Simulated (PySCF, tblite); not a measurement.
# C6H12BN: geometry, infrared bands and NMR shifts

Wanted: the infrared bands and NMR shifts of C6H12BN (`CC#[N+][BH2-][C@@H]1C[C@H]1C`), by calculation.

Programs: tblite 0.8.0 and PySCF 2.14.0, with density-fitted response routines of our own. Each step states its level of theory. These are calculated values for one molecule in the gas phase, unless marked as measured. Atoms count from 0, in the outputs and in this text.

## Step 1: The starting structure

20 atoms, charge 0, multiplicity 1; geometry from: force field or distance geometry start.

Bonds of the start (Å): C0–C1 1.48, C1–N2 1.16, N2–B3 1.50, B3–C4 1.60, C4–C5 1.53, C5–C6 1.50, C6–C7 1.50, C6–C4 1.52, C0–H8 1.11, C0–H9 1.11, C0–H10 1.12, B3–H11 1.18, B3–H12 1.20, C4–H13 1.10, C5–H14 1.09, C5–H15 1.10, C6–H16 1.11, C7–H17 1.12, C7–H18 1.11, C7–H19 1.10.

## Step 2: Relaxing the molecule with GFN2-xTB

Job settings and geometry (Å):

```
{"job": {"kind": "relax", "xc": "GFN2-xTB", "basis": "xTB"}, "charge": 0, "multiplicity": 1}
C      4.018700     1.176000    -0.070500
C      2.711300     0.636400    -0.500300
N      1.696500     0.179100    -0.840100
B      0.386800    -0.370300    -1.307900
C     -0.631000    -0.350000    -0.069800
C     -1.463400    -1.624800     0.077200
C     -2.115700    -0.355200    -0.373900
C     -2.948000     0.460200     0.564500
H      4.682600     1.349200    -0.945400
H      4.474600     0.498400     0.677700
H      3.801000     2.158300     0.421200
H     -0.019500     0.205000    -2.250800
H      0.510700    -1.538400    -1.570200
H     -0.339400     0.175400     0.854500
H     -1.524100    -1.972200     1.108100
H     -1.284800    -2.388800    -0.690100
H     -2.460200    -0.306100    -1.431900
H     -3.980500     0.050100     0.699400
H     -3.023600     1.486000     0.140300
H     -2.497000     0.542300     1.563100
```

Run with:

```console
OMP_NUM_THREADS=1 python probes_run.py task.json out
```

This one command runs all jobs of the session in turn.

The log of the run:

```text
step      E/eV     max force
  0    -627.23865    1.198
  1    -627.36294    1.109
  2    -627.39187    4.289
  3    -627.49673    1.033
  4    -627.52800    0.645
  5    -627.57648    0.428
  6    -627.60186    0.395
  7    -627.62861    0.427
  8    -627.64399    0.251
  9    -627.65237    0.187
 10    -627.65793    0.173
 11    -627.66301    0.183
 12    -627.66784    0.140
 13    -627.67230    0.151
 14    -627.67581    0.161
 15    -627.67833    0.141
 16    -627.68026    0.120
 17    -627.68194    0.099
 18    -627.68331    0.091
 19    -627.68422    0.088
 20    -627.68482    0.073
 21    -627.68533    0.063
 22    -627.68579    0.059
 23    -627.68613    0.045
 24    -627.68633    0.032
 25    -627.68645    0.031
 26    -627.68657    0.025
 27    -627.68674    0.040
 28    -627.68695    0.042
 29    -627.68719    0.036
 30    -627.68747    0.043
 31    -627.68784    0.058
 32    -627.68840    0.088
 33    -627.68915    0.095
 34    -627.68991    0.062
 35    -627.69050    0.053
 36    -627.69099    0.054
 37    -627.69155    0.085
 38    -627.69218    0.086
 39    -627.69269    0.050
 40    -627.69296    0.032
 41    -627.69311    0.030
 42    -627.69326    0.034
 43    -627.69343    0.035
 44    -627.69359    0.031
 45    -627.69374    0.028
 46    -627.69389    0.031
 47    -627.69406    0.037
 48    -627.69425    0.039
 49    -627.69439    0.028
 50    -627.69449    0.027
 51    -627.69459    0.027
 52    -627.69472    0.026
 53    -627.69484    0.031
 54    -627.69494    0.027
 55    -627.69501    0.023
 56    -627.69511    0.029
 57    -627.69527    0.039
 58    -627.69549    0.047
 59    -627.69571    0.037
 60    -627.69591    0.033
 61    -627.69613    0.045
 62    -627.69640    0.053
 63    -627.69674    0.064
 64    -627.69707    0.048
 65    -627.69736    0.037
 66    -627.69761    0.037
 67    -627.69788    0.056
 68    -627.69819    0.064
 69    -627.69847    0.046
 70    -627.69868    0.037
 71    -627.69883    0.038
 72    -627.69898    0.036
 73    -627.69918    0.039
 74    -627.69945    0.046
 75    -627.69977    0.048
 76    -627.70018    0.054
 77    -627.70066    0.053
 78    -627.70108    0.046
 79    -627.70164    0.060
 80    -627.70217    0.064
 81    -627.70276    0.080
 82    -627.70329    0.070
 83    -627.70399    0.050
 84    -627.70475    0.060
 85    -627.70557    0.078
 86    -627.70644    0.091
 87    -627.70735    0.080
 88    -627.70813    0.078
 89    -627.70864    0.090
 90    -627.70943    0.093
 91    -627.71019    0.074
 92    -627.71133    0.061
 93    -627.71236    0.069
 94    -627.71334    0.131
 95    -627.71389    0.149
 96    -627.71484    0.109
 97    -627.71570    0.083
 98    -627.71679    0.110
 99    -627.71761    0.073
100    -627.71829    0.070
101    -627.71968    0.080
102    -627.72201    0.116
103    -627.72442    0.155
104    -627.72555    0.202
105    -627.72829    0.154
106    -627.72938    0.109
107    -627.73105    0.097
108    -627.73240    0.117
109    -627.73367    0.095
110    -627.73496    0.059
111    -627.73559    0.090
112    -627.73634    0.048
113    -627.73699    0.058
114    -627.73744    0.051
115    -627.73792    0.051
116    -627.73860    0.058
117    -627.73916    0.066
118    -627.73990    0.083
119    -627.74075    0.070
120    -627.74170    0.068
121    -627.74247    0.062
122    -627.74268    0.115
123    -627.74362    0.100
124    -627.74412    0.045
125    -627.74472    0.034
126    -627.74502    0.038
127    -627.74532    0.035
128    -627.74558    0.028
129    -627.74582    0.044
130    -627.74604    0.041
131    -627.74628    0.046
132    -627.74654    0.044
133    -627.74692    0.046
134    -627.74759    0.065
135    -627.74876    0.074
136    -627.75029    0.082
137    -627.75194    0.093
138    -627.75330    0.076
139    -627.75432    0.088
140    -627.75535    0.071
141    -627.75630    0.080
142    -627.75706    0.049
143    -627.75750    0.042
144    -627.75797    0.052
145    -627.75820    0.046
146    -627.75836    0.045
147    -627.75853    0.025
148    -627.75870    0.032
149    -627.75880    0.017
150    -627.75883    0.039
151    -627.75888    0.024
152    -627.75894    0.019
153    -627.75898    0.014
154    -627.75902    0.011
155    -627.75904    0.011
156    -627.75906    0.007
```

The steps of the relaxation: (not every step is listed)

```tsv
step	energy from step 0 (eV)	largest force (eV/Å)
0	0.0000	1.1976
1	-0.1243	1.1092
2	-0.1532	4.2891
3	-0.2581	1.0330
4	-0.2894	0.6445
5	-0.3378	0.4283
6	-0.3632	0.3947
7	-0.3900	0.4269
8	-0.4053	0.2506
22	-0.4471	0.0592
36	-0.4523	0.0542
50	-0.4558	0.0270
64	-0.4584	0.0479
78	-0.4624	0.0464
92	-0.4727	0.0612
106	-0.4907	0.1093
120	-0.5031	0.0677
134	-0.5089	0.0649
148	-0.5200	0.0319
151	-0.5202	0.0244
152	-0.5203	0.0193
153	-0.5203	0.0140
154	-0.5204	0.0114
155	-0.5204	0.0113
156	-0.5204	0.0071
```

Distances of close pairs at the start and the end, largest changes first:

```tsv
bond	before (Å)	after (Å)	change (Å)
C0–C1	1.478	1.432	-0.047
C6–H16	1.114	1.084	-0.030
C0–H10	1.120	1.090	-0.030
C7–H17	1.119	1.090	-0.029
C4–C5	1.530	1.506	-0.024
C7–H18	1.113	1.089	-0.023
N2–B3	1.495	1.473	-0.022
C0–H8	1.112	1.090	-0.022
```

The next job starts from the end point, and lists it.

## Step 3: Harmonic vibrations with GFN2-xTB

Job settings and geometry (Å):

```
{"job": {"kind": "ir", "xc": "GFN2-xTB", "basis": "xTB"}, "charge": 0, "multiplicity": 1}
C      3.869186     0.440742     0.067040
C      2.603831     0.392311    -0.601076
N      1.589436     0.355513    -1.141240
B      0.214023     0.281895    -1.663158
C     -0.711834     0.286947    -0.330490
C     -0.753495    -0.900131     0.595204
C     -1.949397    -0.557892    -0.239868
C     -3.196580    -0.023071     0.419217
H      4.675750     0.495160    -0.664235
H      3.996582    -0.454692     0.675833
H      3.911122     1.319546     0.710896
H      0.067121     1.249195    -2.344161
H      0.157221    -0.738170    -2.277099
H     -0.788212     1.245358     0.176547
H     -0.813775    -0.731172     1.662426
H     -0.180352    -1.778097     0.331504
H     -2.152657    -1.210459    -1.080748
H     -3.816822    -0.839908     0.789271
H     -3.785044     0.557561    -0.290336
H     -2.941252     0.620041     1.259425
```

The log of the run:

```text
mode    cm-1     km/mol
  1     -28.4      0.06
  2      28.2      2.84
  3      52.6      4.73
  4     148.2      0.23
  5     162.2      0.38
  6     185.5      0.75
  7     238.8      0.42
  8     278.4      2.33
  9     330.8      0.03
 10     348.9      1.81
 11     400.7      0.13
 12     442.8      3.07
 13     709.0      6.90
 14     749.4      2.74
 15     806.0      2.42
 16     850.1      2.00
 17     892.1      2.62
 18     918.5      7.01
 19     949.1      2.05
 20     970.8      4.77
 21    1000.4     16.45
 22    1004.0     10.12
 23    1037.9     39.14
 24    1050.2     12.80
 25    1062.9     90.26
 26    1070.2     90.59
 27    1097.4      2.45
 28    1105.2      6.64
 29    1124.3      6.30
 30    1173.4     24.13
 31    1183.1      3.06
 32    1250.2      2.54
 33    1277.5      4.56
 34    1369.7     23.90
 35    1404.2      4.02
 36    1417.3     13.82
 37    1417.9     13.91
 38    1420.1      3.49
 39    1482.7      2.04
 40    1500.0      1.25
 41    1506.0      1.19
 42    2379.5     64.03
 43    2428.5    170.78
 44    2441.7    206.91
 45    2993.4     31.69
 46    2996.6     89.86
 47    3003.7      3.42
 48    3004.5      3.74
 49    3010.3      6.37
 50    3010.5     44.81
 51    3022.9     23.04
 52    3038.2     41.12
 53    3055.5     84.66
 54    3068.4     82.27
```

The strongest bands and the atoms that carry them (share of the mass-weighted mode):

```tsv
cm⁻¹	km/mol	atoms
1063	90.3	H15 12 %, N2 11 %
1070	90.6	N2 20 %, C0 16 %
2380	64.0	C1 57 %, N2 38 %
2428	170.8	H12 46 %, H11 44 %
2442	206.9	H11 47 %, H12 45 %
2997	89.9	H13 58 %, H17 31 %
3056	84.7	H14 79 %
3068	82.3	H15 84 %
```

## Step 4: Nuclear shieldings: PBE0/pcSseg-1

Settings changed since step 3:

```diff
@@ -1,2 +1,2 @@
-{"job": {"kind": "ir", "xc": "GFN2-xTB", "basis": "xTB"}, "charge": 0, "multiplicity": 1}
+{"job": {"kind": "nmr", "xc": "PBE0", "basis": "pcSseg-1"}, "charge": 0, "multiplicity": 1}
 C      3.869186     0.440742     0.067040
```

Method: GIAO PBE0/pcSseg-1 NMR shielding, non-relativistic, gas phase.

The log of the run:

```text
coarse grid: 16104 points
cycle   1  E = -314.8294118451  dE =  1.115e+00  |g| = 5.937e-01  |ddm| = 3.841e+00
cycle   2  E = -314.5940172482  dE =  2.354e-01  |g| = 1.166e+00  |ddm| = 1.612e+00
cycle   3  E = -314.9320658127  dE = -3.380e-01  |g| = 1.822e-01  |ddm| = 1.010e+00
cycle   4  E = -314.9385679537  dE = -6.502e-03  |g| = 7.247e-02  |ddm| = 1.522e-01
cycle   5  E = -314.9395787553  dE = -1.011e-03  |g| = 2.162e-02  |ddm| = 6.156e-02
cycle   6  E = -314.9396966127  dE = -1.179e-04  |g| = 3.453e-03  |ddm| = 2.001e-02
cycle   7  E = -314.9396992469  dE = -2.634e-06  |g| = 9.989e-04  |ddm| = 3.881e-03
final grid: 153912 points
cycle   8  E = -314.9854115657  dE = -5.249e-05  |g| = 9.099e-03  |ddm| = 3.950e-02
cycle   9  E = -314.9854050052  dE =  6.561e-06  |g| = 1.056e-02  |ddm| = 1.810e-02
cycle  10  E = -314.9854327223  dE = -2.772e-05  |g| = 1.917e-03  |ddm| = 9.999e-03
cycle  11  E = -314.9854335040  dE = -7.817e-07  |g| = 5.267e-04  |ddm| = 1.401e-03
cycle  12  E = -314.9854335598  dE = -5.572e-08  |g| = 1.520e-04  |ddm| = 4.660e-04
cycle  13  E = -314.9854335651  dE = -5.319e-09  |g| = 3.148e-05  |ddm| = 1.324e-04
cycle  14  E = -314.9854335653  dE = -2.308e-10  |g| = 7.652e-06  |ddm| = 3.555e-05
converged SCF energy = -314.9854335653

GIAO shielding tensors (ppm)
atom      isotropic    diamagn.    paramagn.     s11        s22        s33       span
  0 C      184.711     248.932     -64.221    176.792    177.140    200.201     23.409
  1 C       69.949     273.744    -203.795    -17.003    -15.100    241.950    258.953
  2 N       27.638     332.977    -305.338   -133.715   -119.925    336.555    470.270
  3 B      132.188     189.878     -57.690    118.317    133.499    144.748     26.431
  4 C      167.293     251.916     -84.623    125.612    168.661    207.607     81.995
  5 C      174.929     252.763     -77.834    148.019    164.270    212.498     64.479
  6 C      168.860     256.835     -87.974    137.495    162.165    206.921     69.426
  7 C      163.195     245.366     -82.171    143.087    157.343    189.155     46.068
  8 H       29.365      23.718       5.648     24.322     26.926     36.848     12.526
  9 H       29.243      29.024       0.219     24.064     27.738     35.926     11.862
 10 H       29.287      28.216       1.071     24.366     27.383     36.112     11.746
 11 H       29.405      30.005      -0.600     25.241     30.070     32.904      7.663
 12 H       30.521      31.459      -0.938     26.167     31.516     33.881      7.714
 13 H       31.955      35.560      -3.605     25.947     30.697     39.222     13.275
 14 H       31.913      34.562      -2.649     26.486     28.899     40.353     13.867
 15 H       31.671      34.794      -3.122     26.671     28.071     40.272     13.601
 16 H       31.136      34.163      -3.028     23.646     30.238     39.523     15.877
 17 H       30.114      27.971       2.143     25.234     27.333     37.776     12.541
 18 H       30.019      28.615       1.405     25.198     27.581     37.278     12.080
 19 H       31.680      30.728       0.952     27.242     29.841     37.955     10.714
```

Run time: 57 s. Hardware: 1 thread of Arm Neoverse N1, shared host; peak memory 0.86 GiB.

Shifts follow as δ = σ(reference) − σ, with reference shieldings (ppm) from runs at the same level and on the same kind of geometry: 1H TMS 31.72, 13C TMS 186.9, 15N NH3 267.7, 11B BF3·OEt2 100.1. The references are single molecules in the gas phase, so shifts against H2O, NH3, PH3, H3PO4 or CFCl3 are not on the usual liquid scales and can be off by tens of ppm. Atoms listed in one row are averaged.

```tsv
atoms	environment	σ (ppm)	δ (ppm)	δ scaled to CDCl3
C1	nitrilium-type carbon	69.9	117.0	112.3
C7	methyl carbon	163.2	23.7	21.2
C4	three-membered-ring carbon	167.3	19.6	17.2
C6	three-membered-ring carbon	168.9	18.1	15.7
C5	three-membered-ring carbon	174.9	12.0	9.8
C0	methyl carbon α to a nitrile	184.7	2.2	0.2
H8, H9, H10	hydrogen on a methyl carbon α to a nitrile	29.30	2.42	2.39
H11	hydrogen on a boron bonded to C, N	29.41	2.31	–
H12	hydrogen on a boron bonded to C, N	30.52	1.20	–
H17, H18, H19	hydrogen on a methyl carbon	30.60	1.11	1.15
H16	hydrogen on a three-membered-ring carbon	31.14	0.58	0.65
H15	hydrogen on a three-membered-ring carbon	31.67	0.05	0.15
H14	hydrogen on a three-membered-ring carbon	31.91	-0.20	-0.08
H13	hydrogen on a three-membered-ring carbon	31.96	-0.24	-0.12
N2	donor nitrogen of a Lewis adduct	27.6	240.1	–
B3	boron bonded to C, N, 2 H	132.2	-32.1	–
```

The scaled column applies a straight-line fit of computed shieldings to shifts measured in CDCl3 (root-mean-square error 0.16 ppm for H, 1.9 ppm for C).

Charges from the same density, by scheme (e):

```tsv
atoms	Mulliken	IAO	Hirshfeld	ESP fit
C0	-0.18	-0.45	-0.07	-0.58
C1	0.17	0.21	0.17	0.40
N2	-0.27	0.04	0.01	-0.05
B3	0.15	-0.26	-0.05	-0.31
C4	-0.36	-0.23	-0.11	-0.01
C5	-0.18	-0.31	-0.11	-0.60
C6	-0.30	-0.11	-0.04	0.21
C7	-0.18	-0.41	-0.12	-0.55
```

Mayer bond orders: C0–C1 1.05, C1–N2 2.62, N2–B3 0.72, B3–C4 0.86, C4–C5 0.95, C5–C6 0.95, C6–C7 1.05, C6–C4 0.93.

Ring of atoms C4, C5, C6: NICS(0) -44.5, NICS(1) -8.5, NICS(1)zz -22.4 ppm (means of both faces).

In rings of three or four atoms NICS is ruled by the nearby σ bonds, so it says little on aromaticity.

## Step 5: Summary of results

```
                                                              quantity                                                 value
                             strongest single infrared mode (GFN2-xTB)                                 2442 cm⁻¹, 207 km/mol
                                          zero-point energy (GFN2-xTB)                                        104.2 kcal/mol
                                13C shifts against TMS (PBE0/pcSseg-1)                117.0, 23.7, 19.6, 18.1, 12.0, 2.2 ppm
1H shifts against TMS (PBE0/pcSseg-1, means over atoms taken as alike)  2.42, 2.31, 1.20, 1.11, 0.58, 0.05, -0.20, -0.24 ppm
                                15N shifts against NH3 (PBE0/pcSseg-1)                                             240.1 ppm
                           11B shifts against BF3·OEt2 (PBE0/pcSseg-1)                                             -32.1 ppm
```

What this shows: The optimisation took 156 steps and gained 0.520 eV; among the close pairs (by a distance rule), C0–C1 changed most, from 1.478 to 1.432 Å. The lowest mode is imaginary (28i cm⁻¹), so the xTB geometry is not a minimum. The strongest single mode, at 2442 cm⁻¹, moves mainly H11 and H12. Unscaled tight-binding wavenumbers are off by several per cent, some by more. Its intensities can rank the bands wrongly. At PBE0/pcSseg-1: The largest span, 470 ppm, is at N2, where the paramagnetic term is -305 ppm.
